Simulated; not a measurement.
Debugging a geometry optimisation of BH₇OSi₂, SMILES B[SiH2]O[SiH3] (the Python package of the program (0.2.0)).

Script `run_opt.py`:
```python
from dataclasses import dataclass

import dft as az
import numpy as np


@dataclass(frozen=True)
class Options:
    basis: str = "def2-SVP"
    xc: str = "PBE"


cfg = Options()

system = (
    az.Crystal.molecule()
    .atom("B", (-0.1954, 1.9375, 0.1831))
    .atom("Si", (-0.6011, 0.3881, -0.8863))
    .atom("O", (-1.0341, -0.9287, 0.1308))
    .atom("Si", (0.5601, -1.6264, 0.644))
    .atom("H", (-0.9187, 2.9338, 0.0212))
    .atom("H", (0.6464, 2.0056, 0.9457))
    .atom("H", (0.5861, 0.09, -1.7425))
    .atom("H", (-1.7053, 0.6869, -1.7692))
    .atom("H", (0.2056, -2.7342, 1.6058))
    .atom("H", (1.3135, -0.6461, 1.3822))
    .atom("H", (-0.0954, 1.9375, 0.1831))
)

job = (
    system.calculation()
    .basis(gaussian=cfg.basis)
    .functional(cfg.xc)
)
symbols = [site.symbol for site in system.cartesian_sites]
start = np.array([site.position_ang for site in system.cartesian_sites], dtype=float)
def progress(event):
    if event["event"] == "relax_step":
        row = event["data"]
        print(f"step {row['step']:3d}  E = {row['lagrangian_ev']:.6f} eV  largest force component {row['allowed_force_max_ev_ang']:.4f} eV/A")


summary = job.relax(force_tolerance=0.02, max_steps=30).session().plan().execute(on_event=progress).report
end = np.array(summary["positions_ang"])

for key in ("converged", "free_energy_ev", "reference_energy_ev", "n_frozen", "n_occupied", "n_virtual"):
    print(f"{key:22s} {summary[key]}")

print("final positions (A) and the move of each atom")
for symbol, xyz, old in zip(symbols, end, start):
    print(f"{symbol:2s} {xyz[0]:10.5f} {xyz[1]:10.5f} {xyz[2]:10.5f}   {np.linalg.norm(xyz - old):7.4f}")

charges = summary["charge_distribution"]
dipole = np.array(charges["dipole_moment_e_ang"]) * 4.803205
print("dipole (D): {:.3f} {:.3f} {:.3f}, length {:.3f}".format(*dipole, np.linalg.norm(dipole)))
print("atom  Mulliken   Lowdin")
for symbol, m, l in zip(symbols, charges["mulliken_charges_e"], charges["lowdin_charges_e"]):
    print(f"{symbol:4s} {m:9.3f} {l:8.3f}")
```

Running `python run_opt.py` prints:
```text
step   1  E = -18108.035958 eV  largest force component 6349.8622 eV/A
step   2  E = -18540.393428 eV  largest force component 160.3765 eV/A
step   3  E = -18544.048013 eV  largest force component 139.3427 eV/A
step   4  E = -18549.997248 eV  largest force component 100.6184 eV/A
step   5  E = -18558.541469 eV  largest force component 53.7053 eV/A
step   6  E = -18563.981993 eV  largest force component 26.7482 eV/A
step   7  E = -18566.955743 eV  largest force component 13.4679 eV/A
step   8  E = -18568.499276 eV  largest force component 6.8324 eV/A
step   9  E = -18569.402609 eV  largest force component 3.0374 eV/A
step  10  E = -18570.257592 eV  largest force component 2.1734 eV/A
step  11  E = -18570.826515 eV  largest force component 1.0975 eV/A
step  12  E = -18571.269849 eV  largest force component 0.9573 eV/A
step  13  E = -18571.721811 eV  largest force component 1.2718 eV/A
step  14  E = -18572.005292 eV  largest force component 1.1190 eV/A
step  15  E = -18572.253477 eV  largest force component 0.8225 eV/A
step  16  E = -18572.465647 eV  largest force component 0.9366 eV/A
step  17  E = -18572.719187 eV  largest force component 0.6379 eV/A
step  18  E = -18573.039467 eV  largest force component 0.9288 eV/A
step  19  E = -18573.408232 eV  largest force component 0.9396 eV/A
step  20  E = -18573.735994 eV  largest force component 0.6219 eV/A
step  21  E = -18574.006619 eV  largest force component 0.3206 eV/A
step  22  E = -18574.118106 eV  largest force component 0.3853 eV/A
step  23  E = -18574.161110 eV  largest force component 0.3288 eV/A
step  24  E = -18574.203481 eV  largest force component 0.3331 eV/A
step  25  E = -18574.251843 eV  largest force component 0.2538 eV/A
step  26  E = -18574.274293 eV  largest force component 0.4023 eV/A
step  27  E = -18574.289587 eV  largest force component 0.2316 eV/A
step  28  E = -18574.281367 eV  largest force component 0.4933 eV/A
step  29  E = -18574.295879 eV  largest force component 0.0540 eV/A
step  30  E = -18574.297243 eV  largest force component 0.1291 eV/A
Traceback (most recent call last):
  File "run_opt.py", line 43, in <module>
    summary = job.relax(force_tolerance=0.02, max_steps=30).session().plan().execute(on_event=progress).report
              ~~~~~~~~~~~~~~~~~~~~~~~~~~~~~~~~~~~~~~~~~~~~~~~~~~~~~~~~~~~~~~~~~~~~~~^^^^^^^^^^^^^^^^^^^
dft.NonConvergedError: geometry relaxation did not converge after 30 steps: max|allowed force component| = 1.29e-1 eV/Å (threshold 2.0e-2). Raise `relax.max_steps` over both its present limit and 30, loosen `relax.f_tol`, or start from a geometry closer to equilibrium. Where this run's directory can be resumed (`checkpoint.write`), a resume goes on for up to `relax.max_steps` more
```

Find the fault and give the corrected script.

The fault: two atoms almost overlap. The cap on steps that the faulty run carried goes too. The correction:

```diff
--- before
+++ after
@@ -26,3 +26,3 @@
     .atom("H", (1.3135, -0.6461, 1.3822))
-    .atom("H", (-0.0954, 1.9375, 0.1831))
+    .atom("H", (1.2083, -2.1636, -0.4941))
 )
@@ -42,3 +42,3 @@
 
-summary = job.relax(force_tolerance=0.02, max_steps=30).session().plan().execute(on_event=progress).report
+summary = job.relax(force_tolerance=0.02).session().plan().execute(on_event=progress).report
 end = np.array(summary["positions_ang"])
```

The mended script runs so:

```console
$ python run_opt.py
step   1  E = -18572.974155 eV  largest force component 3.5710 eV/A
step   2  E = -18573.513794 eV  largest force component 2.0014 eV/A
step   3  E = -18573.667525 eV  largest force component 1.0080 eV/A
step   4  E = -18573.745853 eV  largest force component 0.3936 eV/A
step   5  E = -18573.815756 eV  largest force component 0.1280 eV/A
step   6  E = -18573.827059 eV  largest force component 0.1744 eV/A
step   7  E = -18573.843043 eV  largest force component 0.0504 eV/A
step   8  E = -18573.844344 eV  largest force component 0.0291 eV/A
step   9  E = -18573.844612 eV  largest force component 0.0281 eV/A
step  10  E = -18573.844790 eV  largest force component 0.0202 eV/A
step  11  E = -18573.845096 eV  largest force component 0.0052 eV/A
step  12  E = -18573.845360 eV  largest force component 0.0256 eV/A
step  13  E = -18573.845461 eV  largest force component 0.0267 eV/A
step  14  E = -18573.845670 eV  largest force component 0.0247 eV/A
step  15  E = -18573.845795 eV  largest force component 0.0304 eV/A
step  16  E = -18573.845969 eV  largest force component 0.0241 eV/A
step  17  E = -18573.845857 eV  largest force component 0.0630 eV/A
step  18  E = -18573.846051 eV  largest force component 0.0192 eV/A
converged              True
free_energy_ev         -18573.84609308384
reference_energy_ev    -18573.84609308384
n_frozen               0
n_occupied             [24, 24]
n_virtual              [75, 75]
final positions (A) and the move of each atom
B    -0.24857    2.20047    0.10062    0.2807
Si   -0.68022    0.51188   -0.89943    0.1475
O    -0.48036   -0.92481   -0.04659    0.5815
Si    0.66028   -1.87467    0.72159    0.2787
H    -0.44562    3.26131   -0.46637    0.7542
H     0.19556    2.24305    1.23236    0.5846
H     0.17471    0.48656   -2.15118    0.7025
H    -2.12039    0.55452   -1.34736    0.6064
H    -0.05139   -3.02830    1.36680    0.4579
H     1.39286   -1.08746    1.77824    0.5983
H     1.66854   -2.39967   -0.26798    0.5645
dipole (D): 0.384 0.515 0.114, length 0.653
atom  Mulliken   Lowdin
B       -0.132   -0.104
Si       0.480    0.272
O       -0.509   -0.065
Si       0.488    0.300
H        0.022   -0.009
H        0.035   -0.010
H       -0.072   -0.060
H       -0.067   -0.056
H       -0.077   -0.086
H       -0.084   -0.092
H       -0.083   -0.091
```

Notes:
- Total energies depend on the basis set; only differences at equal settings carry meaning.
- The end point is the stationary point reached from this start; no frequency run checks that it is a minimum, and the basis set is modest.
- The Löwdin charges here are taken after orthogonalising the functions within each atom; they differ from plain Löwdin charges, and their signs can be unphysical.
- Finished in 46 s on 1 thread of Intel(R) Xeon(R) Platinum 8488C (Sapphire Rapids) (shared host), peak memory 0.21 GiB.

(Lines on the test bed's own set-up are left out of the output.)
